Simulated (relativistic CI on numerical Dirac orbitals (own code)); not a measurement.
# Cn: one ion under different settings

Aim: see what numerical and physical settings do to the SCF, the total energy and the lowest levels of Cn.

The numbers are computed with relativistic CI on numerical Dirac orbitals (own code) version 3 (Dirac-Coulomb-Breit CI, KLI orbitals optimised for each configuration, model QED (radiative potential, 1s self-energy scaled to tabulated hydrogen-like ionisation energies), numerical settings as typed), except any that are marked as measured or tabulated.

**1. What is computed**

| Quantity | Value |
| --- | --- |
| ion | Cn (Cn I) |
| nuclear charge | 112 |
| electrons | 112 |
| isotope | A = 285 |

**2. Usual settings**

Settings, as recorded:

```ini
atom Cn  Z=112  charge=0  electrons=112
nucleus A=285  rms_radius_fm=6.0716
hamiltonian dirac-coulomb  breit=on  qed=on  c_scale=1
orbitals kli  potential=per-configuration
slater_scale 1
correlation none
mixing on
grid step=0.0125 r_max=323.6
scf mixing=0.4 start=green max_iterations=150 tolerance=2e-08 node_fill=0.05
configurations
  [Rn] 5f14 6d10 7s2
  [Rn] 5f14 6d10 7s 7p
  [Rn] 5f14 6d10 7s 7d
  [Rn] 5f14 6d9 7s2 7p
  [Rn] 5f14 6d8 7s2 7p2
end
```

On the command line:

```bash
python run_levels.py task.json out
```

The settings of every run stand in task.json; they run in order.

From the run's result record (rounded, not every field):

```text
status: converged
levels [i, E_cm, J2, conf, term, w_term, w_jj]:
  - [0, 0, 0, "6d10 7s2", "1S", 0.9813, 0.9813]
  - [1, 28830.125, 4, "6d9 7s2 7p", "3P*", 0.6158, 0.9653]
  - [2, 31829.587, 6, "6d9 7s2 7p", "3F*", 0.4853, 0.9971]
  - [3, 40611.118, 0, "6d10 7s 7p", "3P*", 0.9786, 0.9786]
  - [4, 43832.985, 2, "6d10 7s 7p", "3P*", 0.6684, 0.7209]
  - [5, 51661.665, 4, "6d9 7s2 7p", "3F*", 0.78, 0.8041]
  - [6, 53640.994, 8, "6d9 7s2 7p", "3F*", 1, 1]
  - [7, 55297.467, 2, "6d9 7s2 7p", "3P*", 0.4271, 0.8483]
  - [8, 55523.705, 4, "6d9 7s2 7p", "1D*", 0.6653, 0.7467]
  - [9, 57116.68, 6, "6d9 7s2 7p", "3D*", 0.736, 0.998]
  - [10, 62159.297, 2, "6d9 7s2 7p", "1P*", 0.3341, 0.5674]
  - [11, 65519.981, 4, "6d10 7s 7p", "3P*", 0.9322, 0.9322]
  - [12, 66107.838, 8, "6d8 7s2 7p2", "3F", 0.3254, 0.942]
  - [13, 73562.94, 4, "6d8 7s2 7p2", "3P", 0.2149, 0.9396]
  - "... 16 more rows left out ..."
total_energy [Ha]: -47191.466914
n_levels_all: 132
overlap: 3.15284e-11
scf_iterations: [13, 13, 14, 13, 13]
orbital_energies [Ha]: {"1s": -7023.84, "2s": -1426.23, "2p1/2": -1390.64, "2p3/2": -993.302, "3s": -381.871, "3p1/2": -364.121, "3p3/2": -268.169, "3d3/2": -240.06, "3d5/2": -223.663, "4s": -108.999, "4p1/2": -100.256, "4p3/2": -72.9089, "4d3/2": -59.2677, "4d5/2": -54.8427, "4f5/2": -36.9736, "4f7/2": -35.6742, "5s": -28.0785, "5p1/2": -24.1702, "5p3/2": -16.4268, "5d3/2": -10.7202, "5d5/2": -9.62567, "5f5/2": -2.91709, "5f7/2": -2.68884, "6s": -5.09765, "6p1/2": -3.69713, "6p3/2": -2.10223, "6d3/2": -0.550773, "6d5/2": -0.435215, "7s": -0.517741}
configurations [conf, odd, states, E_av_Ha, breit_Ha, qed_Ha]:
  - ["6d10 7s2", 0, 1, -47328.09798, 79.7, 56.94]
  - ["6d10 7s 7p", 1, 12, -47327.82936, 79.7, 56.94]
  - ["6d10 7s 7d", 0, 20, -47327.72344, 79.7, 56.94]
  - ["6d9 7s2 7p", 1, 60, -47327.85412, 79.7, 56.94]
  - ["6d8 7s2 7p2", 0, 675, -47327.51805, 79.71, 56.94]
scf_steps of the first configuration [iteration, E_Ha, residual, outer_eigenvalue_Ha]:
  - [1, -47292.71334, 2.83, -0.8773]
  - [2, -47322.6449, 1.32, -0.4579]
  - [3, -47326.85121, 0.624, -0.4779]
  - [4, -47328.07493, 0.0593, -0.5208]
  - [5, -47328.08758, 0.0276, -0.5151]
  - [6, -47328.09667, 0.00431, -0.5159]
  - [7, -47328.09808, 0.00143, -0.5181]
  - [8, -47328.09798, 0.000318, -0.5178]
  - [9, -47328.09799, 7.01e-05, -0.5177]
  - [10, -47328.09798, 1.39e-06, -0.5177]
  - [11, -47328.09798, 5.85e-07, -0.5177]
  - [12, -47328.09798, 1.26e-07, -0.5177]
  - [13, -47328.09798, 1.07e-08, -0.5177]
```

It took 1 s on 1 thread, shared host.

**3. Breit term off**

Changes to the settings of step 2:

```diff
@@ -2,3 +2,3 @@
 nucleus A=285  rms_radius_fm=6.0716
-hamiltonian dirac-coulomb  breit=on  qed=on  c_scale=1
+hamiltonian dirac-coulomb  breit=off  qed=on  c_scale=1
 orbitals kli  potential=per-configuration
```

From the record:

```text
status: converged
levels [i, E_cm, J2, conf, term, w_term]:
  - [0, 0, 0, "6d10 7s2", "1S", 0.9811]
  - [1, 28063.038, 4, "6d9 7s2 7p", "3P*", 0.6132]
  - [2, 31041.464, 6, "6d9 7s2 7p", "3F*", 0.4844]
  - [3, 40413.197, 0, "6d10 7s 7p", "3P*", 0.9793]
  - [4, 43655.872, 2, "6d10 7s 7p", "3P*", 0.6653]
  - [5, 51443.965, 4, "6d9 7s2 7p", "3F*", 0.7785]
  - [6, 53391.935, 8, "6d9 7s2 7p", "3F*", 1]
  - [7, 55058.733, 2, "6d9 7s2 7p", "3P*", 0.4265]
  - "... 22 more rows left out ..."
total_energy [Ha]: -47271.170048
n_levels_all: 132
overlap: 3.15284e-11
scf_iterations: [13, 13, 14, 13, 13]
orbital_energies [Ha]: {"1s": -7023.84, "2s": -1426.23, "2p1/2": -1390.64, "2p3/2": -993.302, "3s": -381.871, "3p1/2": -364.121, "3p3/2": -268.169, "3d3/2": -240.06, "3d5/2": -223.663, "4s": -108.999, "4p1/2": -100.256, "4p3/2": -72.9089, "4d3/2": -59.2677, "4d5/2": -54.8427, "4f5/2": -36.9736, "4f7/2": -35.6742, "5s": -28.0785, "5p1/2": -24.1702, "5p3/2": -16.4268, "5d3/2": -10.7202, "5d5/2": -9.62567, "5f5/2": -2.91709, "5f7/2": -2.68884, "6s": -5.09765, "6p1/2": -3.69713, "6p3/2": -2.10223, "6d3/2": -0.550773, "6d5/2": -0.435215, "7s": -0.517741}
configurations [conf, odd, states, E_av_Ha, breit_Ha, qed_Ha]:
  - ["6d10 7s2", 0, 1, -47328.09798, 0, 56.94]
  - ["6d10 7s 7p", 1, 12, -47327.82936, 0, 56.94]
  - ["6d10 7s 7d", 0, 20, -47327.72344, 0, 56.94]
  - ["6d9 7s2 7p", 1, 60, -47327.85412, 0, 56.94]
  - ["6d8 7s2 7p2", 0, 675, -47327.51805, 0, 56.94]
scf_steps of the first configuration [iteration, E_Ha, residual, outer_eigenvalue_Ha]:
  - [1, -47292.71334, 2.83, -0.8773]
  - [2, -47322.6449, 1.32, -0.4579]
  - [3, -47326.85121, 0.624, -0.4779]
  - [4, -47328.07493, 0.0593, -0.5208]
  - [5, -47328.08758, 0.0276, -0.5151]
  - [6, -47328.09667, 0.00431, -0.5159]
  - [7, -47328.09808, 0.00143, -0.5181]
  - [8, -47328.09798, 0.000318, -0.5178]
  - [9, -47328.09799, 7.01e-05, -0.5177]
  - [10, -47328.09798, 1.39e-06, -0.5177]
  - [11, -47328.09798, 5.85e-07, -0.5177]
  - [12, -47328.09798, 1.26e-07, -0.5177]
  - [13, -47328.09798, 1.07e-08, -0.5177]
```

It took 1 s on 1 thread, shared host.

**4. Slater scale 0.5, potential mixing 0.7**

Settings, as recorded:

```ini
atom Cn  Z=112  charge=0  electrons=112
nucleus A=285  rms_radius_fm=6.0716
hamiltonian dirac-coulomb  breit=on  qed=on  c_scale=1
orbitals kli  potential=per-configuration
slater_scale 0.5
correlation none
mixing on
grid step=0.0125 r_max=323.6
scf mixing=0.7 start=green max_iterations=150 tolerance=2e-08 node_fill=0.05
configurations
  [Rn] 5f14 6d10 7s2
  [Rn] 5f14 6d10 7s 7p
  [Rn] 5f14 6d10 7s 7d
  [Rn] 5f14 6d9 7s2 7p
  [Rn] 5f14 6d8 7s2 7p2
end
```

From the record:

```text
status: converged
levels [i, E_cm, J2, conf, term, w_term]:
  - [0, 0, 0, "6d10 7s2", "1S", 0.9943]
  - [1, 33132.65, 4, "6d9 7s2 7p", "3P*", 0.5761]
  - [2, 34467.168, 6, "6d9 7s2 7p", "3F*", 0.4696]
  - [3, 44262.166, 0, "6d10 7s 7p", "3P*", 0.9918]
  - [4, 46904.724, 2, "6d10 7s 7p", "3P*", 0.7312]
  - [5, 50437.165, 8, "6d9 7s2 7p", "3F*", 1]
  - [6, 50969.047, 4, "6d9 7s2 7p", "1D*", 0.3926]
  - [7, 51591.585, 2, "6d9 7s2 7p", "3P*", 0.4077]
  - "... 22 more rows left out ..."
total_energy [Ha]: -47191.457574
n_levels_all: 132
overlap: 3.15279e-11
scf_iterations: [14, 12, 12, 12, 12]
orbital_energies [Ha]: {"1s": -7023.84, "2s": -1426.23, "2p1/2": -1390.64, "2p3/2": -993.302, "3s": -381.871, "3p1/2": -364.121, "3p3/2": -268.169, "3d3/2": -240.06, "3d5/2": -223.663, "4s": -108.999, "4p1/2": -100.256, "4p3/2": -72.9089, "4d3/2": -59.2677, "4d5/2": -54.8427, "4f5/2": -36.9736, "4f7/2": -35.6742, "5s": -28.0785, "5p1/2": -24.1702, "5p3/2": -16.4268, "5d3/2": -10.7202, "5d5/2": -9.62567, "5f5/2": -2.91709, "5f7/2": -2.68884, "6s": -5.09765, "6p1/2": -3.69713, "6p3/2": -2.10223, "6d3/2": -0.550773, "6d5/2": -0.435215, "7s": -0.517741}
configurations [conf, odd, states, E_av_Ha, breit_Ha, qed_Ha]:
  - ["6d10 7s2", 0, 1, -47328.09798, 79.7, 56.94]
  - ["6d10 7s 7p", 1, 12, -47327.82936, 79.7, 56.94]
  - ["6d10 7s 7d", 0, 20, -47327.72344, 79.7, 56.94]
  - ["6d9 7s2 7p", 1, 60, -47327.85412, 79.7, 56.94]
  - ["6d8 7s2 7p2", 0, 675, -47327.51805, 79.71, 56.94]
scf_steps of the first configuration [iteration, E_Ha, residual, outer_eigenvalue_Ha]:
  - [1, -47292.71334, 2.83, -0.8773]
  - [2, -47308.5266, 3.33, -0.2695]
  - [3, -47327.45029, 0.413, -0.8963]
  - [4, -47327.93614, 0.291, -0.688]
  - [5, -47328.06978, 0.156, -0.6327]
  - [6, -47328.09886, 0.0421, -0.5631]
  - [7, -47328.09901, 0.0181, -0.5368]
  - [8, -47328.09843, 0.00704, -0.5254]
  - [9, -47328.09793, 0.000714, -0.5169]
  - [10, -47328.09801, 0.000371, -0.5181]
  - [11, -47328.09798, 1.57e-06, -0.5177]
  - [12, -47328.09798, 4.12e-07, -0.5177]
  - [13, -47328.09798, 3.65e-08, -0.5177]
  - [14, -47328.09798, 5.93e-09, -0.5177]
```

It took 1.1 s on 1 thread, shared host.

**5. QED terms off, grid step 0.008**

Settings, as recorded:

```ini
atom Cn  Z=112  charge=0  electrons=112
nucleus A=285  rms_radius_fm=6.0716
hamiltonian dirac-coulomb  breit=on  qed=off  c_scale=1
orbitals kli  potential=per-configuration
slater_scale 1
correlation none
mixing on
grid step=0.008 r_max=323.6
scf mixing=0.4 start=green max_iterations=150 tolerance=2e-08 node_fill=0.05
configurations
  [Rn] 5f14 6d10 7s2
  [Rn] 5f14 6d10 7s 7p
  [Rn] 5f14 6d10 7s 7d
  [Rn] 5f14 6d9 7s2 7p
  [Rn] 5f14 6d8 7s2 7p2
end
```

From the record:

```text
status: converged
levels [i, E_cm, J2, conf, term, w_term]:
  - [0, 0, 0, "6d10 7s2", "1S", 0.9812]
  - [1, 28659.083, 4, "6d9 7s2 7p", "3P*", 0.6157]
  - [2, 31650.005, 6, "6d9 7s2 7p", "3F*", 0.4853]
  - [3, 40968.106, 0, "6d10 7s 7p", "3P*", 0.978]
  - [4, 44065.938, 2, "6d10 7s 7p", "3P*", 0.6563]
  - [5, 51465.381, 4, "6d9 7s2 7p", "3F*", 0.7845]
  - [6, 53509.589, 8, "6d9 7s2 7p", "3F*", 1]
  - [7, 55209.835, 2, "6d9 7s2 7p", "3P*", 0.4215]
  - "... 22 more rows left out ..."
total_energy [Ha]: -47248.408107
n_levels_all: 132
overlap: 2.46369e-11
scf_iterations: [16, 13, 14, 13, 13]
orbital_energies [Ha]: {"1s": -7023.84, "2s": -1426.23, "2p1/2": -1390.64, "2p3/2": -993.302, "3s": -381.871, "3p1/2": -364.121, "3p3/2": -268.169, "3d3/2": -240.06, "3d5/2": -223.663, "4s": -108.999, "4p1/2": -100.256, "4p3/2": -72.9089, "4d3/2": -59.2677, "4d5/2": -54.8427, "4f5/2": -36.9736, "4f7/2": -35.6742, "5s": -28.0785, "5p1/2": -24.1702, "5p3/2": -16.4268, "5d3/2": -10.7202, "5d5/2": -9.62567, "5f5/2": -2.91709, "5f7/2": -2.68884, "6s": -5.09765, "6p1/2": -3.69713, "6p3/2": -2.10223, "6d3/2": -0.550773, "6d5/2": -0.435215, "7s": -0.517741}
configurations [conf, odd, states, E_av_Ha, breit_Ha, qed_Ha]:
  - ["6d10 7s2", 0, 1, -47328.09829, 79.7, 0]
  - ["6d10 7s 7p", 1, 12, -47327.82966, 79.7, 0]
  - ["6d10 7s 7d", 0, 20, -47327.72375, 79.7, 0]
  - ["6d9 7s2 7p", 1, 60, -47327.85442, 79.7, 0]
  - ["6d8 7s2 7p2", 0, 675, -47327.51835, 79.71, 0]
scf_steps of the first configuration [iteration, E_Ha, residual, outer_eigenvalue_Ha]:
  - [1, -47292.71364, 2.83, -0.8773]
  - [2, -47322.6452, 1.32, -0.4579]
  - [3, -47326.85151, 0.624, -0.4779]
  - [4, -47328.07523, 0.0593, -0.5208]
  - [5, -47328.08792, 0.0275, -0.5151]
  - [6, -47328.09698, 0.00431, -0.5159]
  - [7, -47328.09838, 0.00141, -0.5181]
  - [8, -47328.09828, 0.000292, -0.5178]
  - [9, -47328.09829, 7.16e-05, -0.5177]
  - [10, -47328.09829, 3.33e-05, -0.5177]
  - [11, -47328.09829, 1.21e-06, -0.5177]
  - [12, -47328.09829, 4.63e-07, -0.5177]
  - [13, -47328.09829, 4.43e-07, -0.5177]
  - [14, -47328.09829, 1.09e-07, -0.5177]
  - [15, -47328.09829, 2.18e-08, -0.5177]
  - [16, -47328.09829, 1.03e-09, -0.5177]
```

Wall time 1.6 s (1 thread, shared host).

**6. Start potential bare**

Settings, as recorded:

```ini
atom Cn  Z=112  charge=0  electrons=112
nucleus A=285  rms_radius_fm=6.0716
hamiltonian dirac-coulomb  breit=on  qed=on  c_scale=1
orbitals kli  potential=per-configuration
slater_scale 1
correlation none
mixing on
grid step=0.0125 r_max=323.6
scf mixing=0.4 start=bare max_iterations=150 tolerance=2e-08 node_fill=0.05
configurations
  [Rn] 5f14 6d10 7s2
  [Rn] 5f14 6d10 7s 7p
  [Rn] 5f14 6d10 7s 7d
  [Rn] 5f14 6d9 7s2 7p
  [Rn] 5f14 6d8 7s2 7p2
end
```

From the record:

```text
status: converged
levels [i, E_cm, J2, conf, term, w_term]:
  - [0, 0, 0, "6d10 7s2", "1S", 0.9813]
  - [1, 28830.129, 4, "6d9 7s2 7p", "3P*", 0.6158]
  - [2, 31829.591, 6, "6d9 7s2 7p", "3F*", 0.4853]
  - [3, 40611.123, 0, "6d10 7s 7p", "3P*", 0.9786]
  - [4, 43832.99, 2, "6d10 7s 7p", "3P*", 0.6684]
  - [5, 51661.669, 4, "6d9 7s2 7p", "3F*", 0.78]
  - [6, 53640.998, 8, "6d9 7s2 7p", "3F*", 1]
  - [7, 55297.471, 2, "6d9 7s2 7p", "3P*", 0.4271]
  - "... 22 more rows left out ..."
total_energy [Ha]: -47191.466914
n_levels_all: 132
overlap: 3.15285e-11
scf_iterations: [27, 25, 26, 25, 25]
orbital_energies [Ha]: {"1s": -7023.84, "2s": -1426.23, "2p1/2": -1390.64, "2p3/2": -993.302, "3s": -381.871, "3p1/2": -364.121, "3p3/2": -268.169, "3d3/2": -240.06, "3d5/2": -223.663, "4s": -108.999, "4p1/2": -100.256, "4p3/2": -72.9089, "4d3/2": -59.2677, "4d5/2": -54.8427, "4f5/2": -36.9736, "4f7/2": -35.6742, "5s": -28.0785, "5p1/2": -24.1702, "5p3/2": -16.4268, "5d3/2": -10.7202, "5d5/2": -9.62567, "5f5/2": -2.91709, "5f7/2": -2.68884, "6s": -5.09765, "6p1/2": -3.69713, "6p3/2": -2.10223, "6d3/2": -0.550773, "6d5/2": -0.435215, "7s": -0.517741}
configurations [conf, odd, states, E_av_Ha, breit_Ha, qed_Ha]:
  - ["6d10 7s2", 0, 1, -47328.09798, 79.7, 56.94]
  - ["6d10 7s 7p", 1, 12, -47327.82936, 79.7, 56.94]
  - ["6d10 7s 7d", 0, 20, -47327.72344, 79.7, 56.94]
  - ["6d9 7s2 7p", 1, 60, -47327.85412, 79.7, 56.94]
  - ["6d8 7s2 7p2", 0, 675, -47327.51805, 79.71, 56.94]
scf_steps of the first configuration [iteration, E_Ha, residual, outer_eigenvalue_Ha]:
  - [1, -41699.85388, 25.7, -143.1]
  - [2, -45635.87349, 16.2, -64.22]
  - [3, -45033.3247, 24.3, -1.323]
  - [4, -46500.70192, 20.9, -1.983]
  - [5, -46877.03135, 12.6, -0.3668]
  - [6, -47319.78611, 1.19, -0.9624]
  - [7, -47298.786, 4.56, -0.3255]
  - [8, -47310.18817, 3.02, -0.3682]
  - [9, -47319.64669, 1.78, -0.4472]
  - [10, -47321.46672, 1.56, -0.453]
  - ["...", "...", "...", "..."]
  - [18, -47328.09622, 0.0101, -0.5126]
  - [19, -47328.09824, 0.00148, -0.5186]
  - [20, -47328.09808, 0.000369, -0.5179]
  - [21, -47328.09799, 4.27e-05, -0.5178]
  - [22, -47328.09799, 1.73e-05, -0.5178]
  - [23, -47328.09798, 9.78e-07, -0.5177]
  - [24, -47328.09798, 1.06e-06, -0.5177]
  - [25, -47328.09798, 1.55e-07, -0.5177]
  - [26, -47328.09798, 3.62e-08, -0.5177]
  - [27, -47328.09798, 7.2e-09, -0.5177]
```

It took 1.8 s on 1 thread, shared host.

**7. Comparison**

| setting | total energy less usual (Ha) | largest shift of a level among the lowest eight of both runs, same label and place (cm⁻¹) | SCF iterations | time | lowest level | kind of change |
| --- | --- | --- | --- | --- | --- | --- |
| usual | 0 | 0 | 66 | 1 s | 7s2 1S0 | - |
| Breit term off | -79.7 | 788 | 66 | 1 s | 7s2 1S0 | model term |
| Slater scale 0.5, potential mixing 0.7 | 0.00934 | 4300 | 62 | 1.1 s | 7s2 1S0 | model term |
| QED terms off, grid step 0.008 | -56.9 | 357 | 69 | 1.6 s | 7s2 1S0 | model term |
| start potential bare | 0 | 0.00504 | 128 | 1.8 s | 7s2 1S0 | numerical |

**8. Summary of results**

```
                    quantity           value
lowest level, usual settings         7s2 1S0
                total energy  -47191.4669 Ha
            first excitation      28830 cm⁻¹
```

In words: Among the runs whose levels can be followed, they move most under «Slater scale 0.5, potential mixing 0.7» (model term), by up to 4300 cm⁻¹. No visible change in the result comes from «start potential bare». «Start potential bare» costs 128 SCF iterations against 66. Only the listed configurations are in the model. Near neutrality, missing correlation can shift configurations against each other by thousands of cm⁻¹.
